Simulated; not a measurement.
# TeW2S3: one candidate of a structure search, part 4 of 4

The task: take a trial cell of TeW2S3 to zero force and stress.

DFT PBE, scalar-relativistic, plane waves, PAW. The steps go on from the part before.

## Step 7: A further run, with the input changed

Input file input.yaml:

```yaml
crystal:
  lattice:
    - [6.7635551136, 0.0, 0.0]
    - [-3.3817775568, 5.8574105483, 0.0]
    - [0.0, 0.0, 2.9541382137]
  atoms:
    - { symbol: Te, position: [0.0, 0.0, 0.5] }
    - { symbol: W, position: [0.3333333333, 0.6666666667, 0.5] }
    - { symbol: W, position: [0.6666666667, 0.3333333333, 0.5] }
    - { symbol: S, position: [0.5, 0.0, 0.0] }
    - { symbol: S, position: [0.0, 0.5, 0.0] }
    - { symbol: S, position: [0.5, 0.5, 0.0] }
basis:
  ecutwfc: 420
kpoints:
  mp_grid: { grid: [6, 6, 12] }
hamiltonian:
  xc: pbe
scf:
  occupations: { method: gaussian, width: 0.1 }
  max_iter: 50
output:
  forces: true
  eigenvalues: true
  stress: true
magnetization:
  spin_polarized: true
  initial_magnetization: 1
```

Command:

```console
dft run input.yaml --threads 1 --pin off --max-ram 2560MiB --backend cpu --events-out ev --progress --plain --runs-dir out
```

Log, shortened:

```text
Warning: RAYON_NUM_THREADS=1 ignored (pool sized by the plan → 1); use --threads N
[...]
Pseudopotentials: kind: paw
Pseudopotential: Te, paw, valence charge 16, recommended cutoff 420 eV (normal), Te.paw
Pseudopotential: W, paw, valence charge 14, recommended cutoff 420 eV (normal), W.paw
Pseudopotential: S, paw, valence charge 6, recommended cutoff 420 eV (normal), S.paw
Functional definition: PBE
[...]
Crystal: 6 atoms, lattice volume = 117.034 Å³
Basis set: ecut = 420 eV, 2277 PW (Γ), exchange–correlation on 96×96×40 points (8 copies of the dense FFT grid, shifted against one another)
[...]
WARN: the starting moments were not kept: the SCF closed with an absolute magnetisation of 2.5e-5 μB, where they sum to 1 μB in size (6 sites). That is at most 0.1 of that sum. Measured as dr2_m measures the in/out step, that magnetisation stands 5.0e-11 eV from none, at or under the [...]
Fermi energy:    12.298126 eV
[...]
--- Forces (eV/Å), atoms counted from 1 ---
  atom   1  Te     0.00000000    -0.00000000     0.00000000
  atom   2  W      0.00000000    -0.00000000     0.00000000
  atom   3  W      0.00000000     0.00000000    -0.00000000
  atom   4  S      0.00000000    -0.00000000    -0.00000000
  atom   5  S      0.00000000     0.00000000     0.00000000
  atom   6  S     -0.00000000     0.00000000    -0.00000000
[...]
--- Stress (GPa, compression-positive) ---
       -0.008215      -0.000000      -0.000000
        0.000000      -0.008215      -0.000000
       -0.000000      -0.000000       0.027917
  P = ⅓ Tr σ = 0.0038 GPa (0.038 kbar)
--- Band table (eV; the first three rows and the last of 98) ---
[...]
```

Run time: 76 s. Hardware: 1 thread of AMD EPYC (Zen 3), shared host; peak memory 0.65 GiB.

## Step 8: Checking the result

This run ends as converged, with warnings (seeded moment not kept). Its log warns: «the starting moments were not kept: the SCF closed with an absolute magnetisation of 2.5e-5 μB, where they sum to 1 μB in size (6 sites) ...»

In the input, magnetization.spin_polarized is true; magnetization.initial_magnetization is 1. The risk: unrealistic starting moment. The run ends with a total moment of 0.00 μB. Here it did no harm, as the sound run's energy shows (within 1 meV an atom).

The way back: delete magnetization.spin_polarized and magnetization.initial_magnetization (the default then holds).

```
    run     ending  energy change  pressure (GPa)  gap (eV)  force (eV/Å)  cycles     time
 step 6  converged              0             0.0      0.00          0.00       -  1.8 min
altered  converged   0.0 meV/atom             0.0      0.00          0.00      13     76 s
```

With the changed spin polarisation the energy stays within 0.5 meV/atom: no moment survives, so both runs end on the same non-magnetic state.

## Step 9: Summary of results

This closing draws on all 4 parts. Changes of volume or cell count from the first structure of part 1.

| quantity | value |
| --- | --- |
| symmetry at the end (tolerance 0.05 Å) | space group P6/mmm (No. 191) |
| conventional cell | a = 6.764 Å, b = 6.764 Å, c = 2.954 Å, α = 90.00°, β = 90.00°, γ = 120.00° |
| volume | 19.51 Å³/atom |
| energy over the elements | +0.28 eV/atom |
| gap on the mesh | none (metal) |

**Reading.** The space group P6/mmm (No. 191) is kept, and the volume per atom shrinks by 24.0 % from the first guess. The formation energy is positive, so the separate elements lie lower. No finished test with a distortion of lower symmetry is shown, so the end may be a saddle point. The runs treat Te, W without spin-orbit coupling. Other magnetic orders were not searched.
